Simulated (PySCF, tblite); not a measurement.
# C6H13GaGe: geometry, infrared bands and NMR shifts

What infrared bands and NMR shifts should C6H13GaGe (`C1C[CH]1[GaH][CH]1[CH2][GeH2][CH2]1`) show?

Computed with tblite 0.8.0 and PySCF 2.14.0, with density-fitted response routines of our own, on a single molecule in the gas phase. Atoms are numbered from 0 throughout.

## 1. The molecule as given

21 atoms, charge 0, multiplicity 1; geometry from: force field or distance geometry start.

Bonds of the start (Å): C0–C1 1.52, C1–C2 1.54, C2–Ga3 1.91, Ga3–C4 2.07, C4–C5 1.53, C5–Ge6 1.92, Ge6–C7 1.94, C2–C0 1.49, C7–C4 1.50, C0–H8 1.11, C0–H9 1.12, C1–H10 1.10, C1–H11 1.11, C2–H12 1.12, Ga3–H13 1.61, C4–H14 1.11, C5–H15 1.10, C5–H16 1.12, Ge6–H17 1.53, Ge6–H18 1.53, C7–H19 1.12, C7–H20 1.10.

## 2. Relaxing the molecule with GFN2-xTB

Job settings and geometry (Å):

```
{"job": {"kind": "relax", "xc": "GFN2-xTB", "basis": "xTB"}, "charge": 0, "multiplicity": 1}
C      3.501700     0.295700     0.017000
C      2.271200     0.438400    -0.857300
C      2.206900    -0.254400     0.514700
Ga     0.554600     0.324700     1.275100
C     -0.887200    -0.597300     0.106100
C     -1.610800     0.210800    -0.971500
Ge    -3.132400     0.550200     0.157700
C     -2.104400    -0.911300     0.922200
H      4.249600    -0.465900    -0.275800
H      3.827300     1.218700     0.555700
H      2.082000    -0.252900    -1.686100
H      1.859000     1.467400    -0.906100
H      2.110700    -1.367900     0.504100
H      0.521300     0.993600     2.733800
H     -0.445900    -1.537800    -0.270600
H     -1.820100    -0.452200    -1.828100
H     -1.086900     1.161400    -1.230500
H     -3.128100     1.846300     0.965500
H     -4.493600     0.036600    -0.323200
H     -2.560000    -1.882600     0.604900
H     -1.923700    -0.804200     2.002400
```

The run is started by

```bash
$ OMP_NUM_THREADS=1 python probes_run.py task.json out
```

The driver reads the jobs from task.json and runs them one after another.

What it wrote:

```text
step      E/eV     max force
  0    -610.48629    2.199
  1    -610.71614    0.938
  2    -610.88667    0.974
  3    -611.02186    0.933
  4    -611.13111    0.688
  5    -611.19228    0.442
  6    -611.22673    0.493
  7    -611.24963    0.400
  8    -611.26995    0.344
  9    -611.28939    0.288
 10    -611.30646    0.276
 11    -611.31928    0.224
 12    -611.33026    0.256
 13    -611.34252    0.242
 14    -611.35386    0.205
 15    -611.36129    0.163
 16    -611.36609    0.156
 17    -611.37051    0.179
 18    -611.37625    0.201
 19    -611.38351    0.262
 20    -611.39140    0.226
 21    -611.39913    0.237
 22    -611.40695    0.260
 23    -611.41542    0.233
 24    -611.42429    0.291
 25    -611.43324    0.334
 26    -611.44256    0.282
 27    -611.45344    0.235
 28    -611.46687    0.317
 29    -611.48161    0.280
 30    -611.49473    0.299
 31    -611.50539    0.270
 32    -611.51440    0.174
 33    -611.52103    0.171
 34    -611.52550    0.158
 35    -611.52940    0.158
 36    -611.53387    0.129
 37    -611.53813    0.171
 38    -611.54176    0.169
 39    -611.54518    0.126
 40    -611.54869    0.113
 41    -611.55064    0.107
 42    -611.55294    0.105
 43    -611.55418    0.121
 44    -611.55582    0.118
 45    -611.55836    0.104
 46    -611.56194    0.126
 47    -611.56545    0.132
 48    -611.56834    0.111
 49    -611.57097    0.118
 50    -611.57310    0.140
 51    -611.57629    0.134
 52    -611.57934    0.137
 53    -611.58263    0.089
 54    -611.58411    0.093
 55    -611.58684    0.081
 56    -611.58826    0.083
 57    -611.58940    0.086
 58    -611.59060    0.080
 59    -611.59226    0.107
 60    -611.59447    0.138
 61    -611.59697    0.138
 62    -611.59932    0.136
 63    -611.60136    0.121
 64    -611.60326    0.084
 65    -611.60536    0.120
 66    -611.60829    0.134
 67    -611.61162    0.117
 68    -611.61460    0.158
 69    -611.61657    0.108
 70    -611.61822    0.084
 71    -611.61948    0.071
 72    -611.62075    0.077
 73    -611.62172    0.071
 74    -611.62261    0.072
 75    -611.62361    0.066
 76    -611.62470    0.076
 77    -611.62557    0.056
 78    -611.62620    0.053
 79    -611.62684    0.057
 80    -611.62785    0.096
 81    -611.62995    0.133
 82    -611.63196    0.119
 83    -611.63375    0.088
 84    -611.63504    0.085
 85    -611.63614    0.079
 86    -611.63745    0.109
 87    -611.63929    0.112
 88    -611.64114    0.132
 89    -611.64234    0.099
 90    -611.64331    0.076
 91    -611.64430    0.076
 92    -611.64538    0.088
 93    -611.64624    0.057
 94    -611.64678    0.052
 95    -611.64716    0.047
 96    -611.64763    0.065
 97    -611.64833    0.071
 98    -611.64907    0.068
 99    -611.64973    0.050
100    -611.65039    0.060
101    -611.65121    0.067
102    -611.65219    0.068
103    -611.65322    0.069
104    -611.65431    0.073
105    -611.65555    0.078
106    -611.65702    0.099
107    -611.65864    0.117
108    -611.66039    0.104
109    -611.66229    0.117
110    -611.66488    0.172
111    -611.66786    0.167
112    -611.67076    0.124
113    -611.67235    0.102
114    -611.67381    0.082
115    -611.67505    0.099
116    -611.67749    0.115
117    -611.67957    0.115
118    -611.68222    0.102
119    -611.68513    0.137
120    -611.68766    0.179
121    -611.69138    0.180
122    -611.69656    0.137
123    -611.70289    0.169
124    -611.70513    0.112
125    -611.70831    0.112
126    -611.71272    0.115
127    -611.71665    0.148
128    -611.72147    0.141
129    -611.72335    0.223
130    -611.72949    0.122
131    -611.73247    0.097
132    -611.73554    0.109
133    -611.73677    0.094
134    -611.73788    0.095
135    -611.73893    0.077
136    -611.73991    0.071
137    -611.74171    0.077
138    -611.74364    0.098
139    -611.74561    0.103
140    -611.74760    0.113
141    -611.74982    0.113
142    -611.75183    0.156
143    -611.75475    0.129
144    -611.75819    0.112
145    -611.76162    0.132
146    -611.76535    0.120
147    -611.76847    0.116
148    -611.77062    0.164
149    -611.77199    0.134
150    -611.77400    0.187
151    -611.77549    0.080
152    -611.77769    0.086
153    -611.77921    0.087
154    -611.78037    0.066
155    -611.78116    0.055
156    -611.78180    0.054
157    -611.78243    0.048
158    -611.78330    0.051
159    -611.78401    0.052
160    -611.78455    0.051
161    -611.78500    0.052
162    -611.78543    0.043
163    -611.78585    0.039
164    -611.78625    0.048
165    -611.78661    0.039
166    -611.78699    0.039
167    -611.78740    0.031
168    -611.78781    0.039
169    -611.78820    0.038
170    -611.78851    0.033
171    -611.78873    0.021
172    -611.78886    0.018
173    -611.78897    0.020
174    -611.78908    0.019
175    -611.78919    0.020
176    -611.78929    0.019
177    -611.78938    0.018
178    -611.78946    0.017
179    -611.78957    0.019
180    -611.78971    0.024
181    -611.78988    0.032
182    -611.79007    0.031
183    -611.79029    0.032
184    -611.79056    0.030
185    -611.79090    0.028
186    -611.79132    0.039
187    -611.79180    0.058
188    -611.79237    0.072
189    -611.79295    0.065
190    -611.79345    0.039
191    -611.79381    0.037
192    -611.79407    0.040
193    -611.79430    0.034
194    -611.79450    0.027
195    -611.79464    0.020
196    -611.79473    0.018
197    -611.79480    0.018
198    -611.79488    0.020
199    -611.79497    0.018
200    -611.79507    0.021
201    -611.79518    0.027
202    -611.79530    0.025
203    -611.79547    0.027
204    -611.79569    0.032
205    -611.79598    0.038
206    -611.79636    0.044
207    -611.79684    0.049
208    -611.79749    0.062
209    -611.79834    0.070
210    -611.79942    0.081
211    -611.80054    0.095
212    -611.80163    0.105
213    -611.80280    0.088
214    -611.80410    0.062
215    -611.80476    0.048
216    -611.80542    0.060
217    -611.80581    0.040
218    -611.80598    0.033
219    -611.80617    0.032
220    -611.80646    0.034
221    -611.80661    0.033
222    -611.80682    0.026
223    -611.80709    0.032
224    -611.80720    0.028
225    -611.80738    0.022
226    -611.80751    0.024
227    -611.80767    0.026
228    -611.80784    0.031
229    -611.80805    0.031
230    -611.80826    0.032
231    -611.80848    0.044
232    -611.80872    0.044
233    -611.80905    0.046
234    -611.80945    0.058
235    -611.80992    0.045
236    -611.81021    0.037
237    -611.81038    0.028
238    -611.81050    0.027
239    -611.81061    0.021
240    -611.81070    0.023
241    -611.81077    0.025
242    -611.81086    0.025
243    -611.81100    0.026
244    -611.81111    0.026
245    -611.81121    0.022
246    -611.81130    0.021
247    -611.81140    0.028
248    -611.81152    0.037
249    -611.81170    0.036
250    -611.81200    0.033
251    -611.81229    0.044
252    -611.81272    0.055
253    -611.81319    0.053
254    -611.81367    0.043
255    -611.81408    0.046
256    -611.81450    0.061
257    -611.81500    0.064
258    -611.81553    0.083
259    -611.81601    0.063
260    -611.81651    0.050
261    -611.81691    0.048
262    -611.81707    0.035
263    -611.81730    0.035
264    -611.81749    0.027
265    -611.81768    0.027
266    -611.81784    0.027
267    -611.81797    0.030
268    -611.81804    0.025
269    -611.81817    0.019
270    -611.81825    0.018
271    -611.81832    0.018
272    -611.81839    0.017
273    -611.81847    0.013
274    -611.81852    0.012
275    -611.81855    0.011
276    -611.81858    0.009
```

Relaxation path: (not every step is listed)

```csv
step,energy from step 0 (eV),largest force (eV/Å)
0,0.0000,2.1985
1,-0.2298,0.9377
2,-0.4004,0.9739
3,-0.5356,0.9331
4,-0.6448,0.6876
5,-0.7060,0.4424
6,-0.7404,0.4934
7,-0.7633,0.3998
8,-0.7837,0.3444
34,-1.0392,0.1577
60,-1.1082,0.1377
86,-1.1512,0.1088
112,-1.1845,0.1242
138,-1.2573,0.0976
164,-1.3000,0.0485
190,-1.3072,0.0394
216,-1.3191,0.0601
242,-1.3246,0.0250
268,-1.3317,0.0255
271,-1.3320,0.0178
272,-1.3321,0.0172
273,-1.3322,0.0130
274,-1.3322,0.0121
275,-1.3323,0.0108
276,-1.3323,0.0092
```

Close pairs (by a distance rule), those that changed most:

```csv
bond,before (Å),after (Å),change (Å)
C2–Ga3,1.909,2.029,+0.121
C5–Ge6,1.925,1.994,+0.069
Ge6–C7,1.944,1.993,+0.050
C4–C7,1.499,1.542,+0.043
C0–H9,1.117,1.088,-0.029
C7–H19,1.119,1.090,-0.029
C2–H12,1.118,1.089,-0.029
C0–C1,1.516,1.488,-0.028
```

The final coordinates are the input of the step that follows.

## 3. Harmonic vibrations with GFN2-xTB

Job settings and geometry (Å):

```
{"job": {"kind": "ir", "xc": "GFN2-xTB", "basis": "xTB"}, "charge": 0, "multiplicity": 1}
C      3.505273    -0.109666     0.620524
C      3.399737     0.478446    -0.742169
C      2.446030    -0.617999    -0.328934
Ga     0.585894     0.066700     0.106315
C     -1.367785    -0.557790    -0.029567
C     -2.204438     0.433197    -0.864948
Ge    -3.734611     0.069060     0.360035
C     -2.070794    -0.430659     1.337046
H      4.350629    -0.744204     0.848441
H      3.184699     0.512171     1.453380
H      4.170747     0.254362    -1.466503
H      3.007820     1.490348    -0.815324
H      2.638872    -1.596362    -0.767015
H      0.648015     1.551428     0.739563
H     -1.503253    -1.572838    -0.421834
H     -2.244898     0.218727    -1.933200
H     -1.844588     1.457838    -0.724015
H     -4.729556     1.125750     0.836718
H     -4.554747    -1.131493    -0.062513
H     -2.008372    -1.312580     1.974840
H     -1.683596     0.432508     1.889054
```

What it wrote:

```text
mode    cm-1     km/mol
  1      25.9      0.07
  2      38.7      0.14
  3      40.9      0.11
  4     112.3      0.44
  5     114.8      0.47
  6     145.4      3.35
  7     167.5      0.10
  8     188.6      0.99
  9     347.2     90.40
 10     357.4      5.34
 11     371.5     80.19
 12     463.6     63.69
 13     465.1     11.60
 14     496.4    123.92
 15     535.8     72.28
 16     583.1     81.88
 17     596.2    142.85
 18     699.0      8.79
 19     740.4     32.90
 20     783.8    356.91
 21     811.9      6.67
 22     815.0      6.36
 23     833.0    101.18
 24     919.7      2.36
 25     926.5      1.94
 26     962.0     13.54
 27     977.6     45.48
 28     983.3      0.38
 29    1026.1      0.06
 30    1035.6    111.59
 31    1055.4      4.77
 32    1061.9      0.45
 33    1103.8      0.08
 34    1124.2      4.75
 35    1147.2      1.00
 36    1151.8      0.01
 37    1186.4     34.21
 38    1196.9      4.98
 39    1261.3      0.08
 40    1290.2     17.08
 41    1425.6      0.24
 42    1431.4    398.06
 43    1433.8      4.93
 44    1441.0     29.49
 45    1468.1      2.14
 46    1770.5    697.22
 47    1923.7    522.33
 48    2878.8     74.12
 49    2895.3      2.18
 50    2901.0     45.59
 51    2953.0     62.19
 52    2963.9     55.87
 53    2965.8     24.82
 54    2978.1     13.25
 55    2986.6     29.48
 56    3061.6     22.57
 57    3071.1     84.88
```

Which atoms move in the most intense modes:

```csv
cm⁻¹,km/mol,atoms
496,123.9,"C4 24 %, C5 14 %, C7 14 %, Ga3 13 %"
596,142.8,H13 74 %
784,356.9,"H17 39 %, H18 32 %"
833,101.2,"H18 18 %, H19 17 %, H15 17 %, C7 12 %"
1036,111.6,"H14 49 %, C4 19 %, H16 14 %, H20 14 %"
1431,398.1,H13 87 %
1770,697.2,"H17 86 %, H18 12 %"
1924,522.3,"H18 86 %, H17 12 %"
```

## 4. Nuclear shieldings: PBE0/pcSseg-1

Settings changed since step 3:

```diff
@@ -1,2 +1,2 @@
-{"job": {"kind": "ir", "xc": "GFN2-xTB", "basis": "xTB"}, "charge": 0, "multiplicity": 1}
+{"job": {"kind": "nmr", "xc": "PBE0", "basis": "pcSseg-1"}, "charge": 0, "multiplicity": 1}
 C      3.505273    -0.109666     0.620524
```

Method: GIAO PBE0/pcSseg-1 NMR shielding, non-relativistic, gas phase.

What it wrote:

```text
coarse grid: 78048 points
cycle   1  E = -4236.8144570362  dE = -4.178e-01  |g| = 1.338e+00  |ddm| = 4.296e+00
cycle   2  E = -4236.6718865096  dE =  1.426e-01  |g| = 1.560e+00  |ddm| = 1.662e+00
cycle   3  E = -4236.9739615075  dE = -3.021e-01  |g| = 1.640e-01  |ddm| = 1.151e+00
cycle   4  E = -4236.9790475017  dE = -5.086e-03  |g| = 7.357e-02  |ddm| = 2.098e-01
cycle   5  E = -4236.9802445395  dE = -1.197e-03  |g| = 1.191e-02  |ddm| = 7.854e-02
cycle   6  E = -4236.9802747749  dE = -3.024e-05  |g| = 4.651e-03  |ddm| = 1.400e-02
cycle   7  E = -4236.9802791303  dE = -4.355e-06  |g| = 6.817e-04  |ddm| = 4.297e-03
final grid: 163416 points
cycle   8  E = -4236.9802121820  dE = -1.862e-08  |g| = 8.742e-04  |ddm| = 2.439e-03
cycle   9  E = -4236.9802119763  dE =  2.057e-07  |g| = 1.276e-03  |ddm| = 1.910e-03
cycle  10  E = -4236.9802123677  dE = -3.914e-07  |g| = 9.010e-05  |ddm| = 1.125e-03
cycle  11  E = -4236.9802123697  dE = -1.995e-09  |g| = 2.442e-05  |ddm| = 1.163e-04
cycle  12  E = -4236.9802123699  dE = -1.255e-10  |g| = 4.161e-06  |ddm| = 2.742e-05
converged SCF energy = -4236.9802123699

GIAO shielding tensors (ppm)
atom      isotropic    diamagn.    paramagn.     s11        s22        s33       span
  0 C      186.214     254.905     -68.691    157.034    179.409    222.199     65.165
  1 C      186.205     254.127     -67.922    156.994    179.397    222.224     65.230
  2 C      179.535     248.425     -68.890    128.665    179.691    230.249    101.583
  3 Ga    1183.356    2638.457   -1455.101   1074.841   1203.946   1271.279    196.438
  4 C      151.686     250.455     -98.769    114.691    168.281    172.087     57.396
  5 C      162.094     248.297     -86.203    126.470    172.051    187.761     61.291
  6 Ge    1378.161    2758.403   -1380.242   1167.588   1411.605   1555.291    387.703
  7 C      161.806     248.893     -87.087    126.909    170.910    187.599     60.690
  8 H       30.912      29.641       1.271     24.774     26.225     41.736     16.961
  9 H       31.157      31.590      -0.433     24.011     29.418     40.042     16.032
 10 H       30.911      29.633       1.278     24.781     26.225     41.726     16.945
 11 H       31.160      31.584      -0.424     24.014     29.430     40.035     16.021
 12 H       31.455      32.190      -0.736     24.147     28.044     42.173     18.025
 13 H       26.231      30.116      -3.885     20.830     23.889     33.974     13.143
 14 H       28.809      34.163      -5.355     25.578     29.345     31.503      5.925
 15 H       30.069      30.319      -0.250     25.074     27.105     38.028     12.954
 16 H       29.502      30.455      -0.953     25.269     30.073     33.163      7.894
 17 H       25.876      28.204      -2.328     19.591     20.005     38.032     18.440
 18 H       26.509      29.901      -3.393     21.261     21.886     36.378     15.118
 19 H       30.070      30.214      -0.145     25.109     27.095     38.005     12.896
 20 H       29.458      30.410      -0.952     25.248     30.036     33.090      7.841
```

Wall time 97 s (1 thread of Intel Xeon Platinum 8488C, shared host); peak memory 1.2 GiB.

Shifts follow as δ = σ(reference) − σ, with reference shieldings (ppm) from runs at the same level and on the same kind of geometry: ¹H TMS 31.72, ¹³C TMS 186.9, ⁷³Ge GeMe4 1331. The references are single molecules in the gas phase. Atoms listed in one row are averaged.

```csv
atoms,environment,σ (ppm),δ (ppm)
C4,sp3 CH bonded to Ga,151.7,35.2
"C5, C7",sp3 CH2 bonded to Ge,161.9,25.0
C2,three-membered-ring carbon,179.5,7.4
"C0, C1",three-membered-ring carbon,186.2,0.7
H17,"hydrogen on a germanium bonded to 2 C, in a 4-membered ring",25.88,5.84
H13,hydrogen on a Ga bonded to 2 C,26.23,5.49
H18,"hydrogen on a germanium bonded to 2 C, in a 4-membered ring",26.51,5.21
H14,hydrogen on an sp3 CH bonded to Ga,28.81,2.91
"H16, H20",hydrogen on an sp3 CH2 bonded to Ge,29.48,2.24
"H15, H19",hydrogen on an sp3 CH2 bonded to Ge,30.07,1.65
"H8, H10",hydrogen on a three-membered-ring carbon,30.91,0.81
"H9, H11",hydrogen on a three-membered-ring carbon,31.16,0.56
H12,hydrogen on a three-membered-ring carbon,31.45,0.26
Ga3,"Ga bonded to 2 C, H",1183,–
Ge6,"germanium bonded to 2 C, 2 H, in a 4-membered ring",1378,-47
```

The run also stored atomic charges by several schemes (e):

```csv
atoms,Mulliken,IAO,Hirshfeld,ESP fit
"C0, C1",-0.20,-0.28,-0.10,-0.25
C2,-0.59,-0.41,-0.17,-0.38
Ga3,0.77,0.60,0.45,0.62
C4,-0.62,-0.35,-0.14,-0.33
"C5, C7",-0.38,-0.48,-0.16,-0.07
Ge6,0.38,0.60,0.34,0.15
```

Mayer bond orders: C0–C1 0.98, C1–C2 0.93, C2–Ga3 0.77, Ga3–C4 0.74, C4–C5 0.95, C5–Ge6 0.94, Ge6–C7 0.94, C2–C0 0.93, C7–C4 0.95.

Ring of atoms C0, C1, C2: NICS(0) -43.2, NICS(1) -8.6, NICS(1)zz -24.7 ppm (means of both faces).

In rings of three or four atoms NICS is ruled by the nearby σ bonds, so it says little on aromaticity.

Ring of atoms C4, C5, Ge6, C7: NICS(0) -0.7, NICS(1) -1.4, NICS(1)zz 6.3 ppm (means of both faces).

Orbitals, density, ELF and potential are computed afterwards from the orbital file.

Frontier orbitals at PBE0/pcSseg-1, with the share of their density that lies nearest to each atom:

```csv
orbital,energy (eV),lies on
HOMO,-6.51,C4 25 %; Ga3 13 %; C2 10 %
LUMO,-1.17,Ga3 48 %; H13 9 %
```

ELF in a plane through or near 7 of the atoms.

Ten even steps from '0' (0.00) to '9' (0.99):
```
0000000000000000000000000000
0000000000000000000000000000
0000000000000000000000000000
0000000000000000133000000000
0000000000000000388200000000
0000387200000000599410000000
0000899631000000577541000000
0000899464221111553863100000
0000388456521134755711210000
0000036565726527664274220000
0000036465716627663264220000
0000488545422124755811310000
0000899463111111561863100000
0000798441000000477541000000
0000264110000000488310000000
0000000000000000277100000000
0000000000000000022000000000
0000000000000000000000000000
0000000000000000000000000000
0000000000000000000000000000
```
The map spans 14.7 Å across and 9.4 Å up, centred on the molecule. Atoms in the plane (x, y in Å): C0 (-3.5, -0.7), C1 (-3.5, 0.7), Ga3 (-0.6, 0.0), C5 (2.1, 1.2), Ge6 (3.7, 0.0), C7 (2.1, -1.2), H10 (-4.3, 1.3).

On the surface of density 0.002 e/bohr³ the electrostatic potential runs from -0.56 to 1.89 V.

## 5. Outcome

| quantity | value |
| --- | --- |
| strongest single infrared mode (GFN2-xTB) | 1770 cm⁻¹, 697 km/mol |
| zero-point energy (GFN2-xTB) | 98.2 kcal/mol |
| ¹³C shifts against TMS (PBE0/pcSseg-1, means over atoms taken as alike) | 35.2, 25.0, 7.4, 0.7 ppm |
| ¹H shifts against TMS (PBE0/pcSseg-1, means over atoms taken as alike) | 5.84, 5.49, 5.21, 2.91, 2.24, 1.65, 0.81, 0.56, 0.26 ppm |
| ⁷³Ge shifts against GeMe4 (PBE0/pcSseg-1) | -47 ppm |
| shieldings of Ga (PBE0/pcSseg-1) | Ga3 1183.4 ppm |
| surface potential, least and greatest | -0.56 V and 1.89 V |

**Reading.** The optimisation took 276 steps and gained 1.332 eV; among the close pairs (by a distance rule), C2–Ga3 changed most, from 1.909 to 2.029 Å. All 57 modes are real, so the xTB geometry is a minimum. The strongest single mode, at 1770 cm⁻¹, moves mainly H17. GFN2-xTB is a fitted tight-binding method: band positions and strengths are rough. Its intensities can rank the bands wrongly. At PBE0/pcSseg-1: Shielding is most anisotropic at Ge6 (span 388 ppm, paramagnetic term -1380 ppm). By nearest atom (PBE0/pcSseg-1), the HOMO sits on C4 25 %; Ga3 13 % and the LUMO on Ga3 48 %; H13 9 %. Spin-orbit coupling is left out, which matters for shieldings and couplings at and beside the heavy atoms.
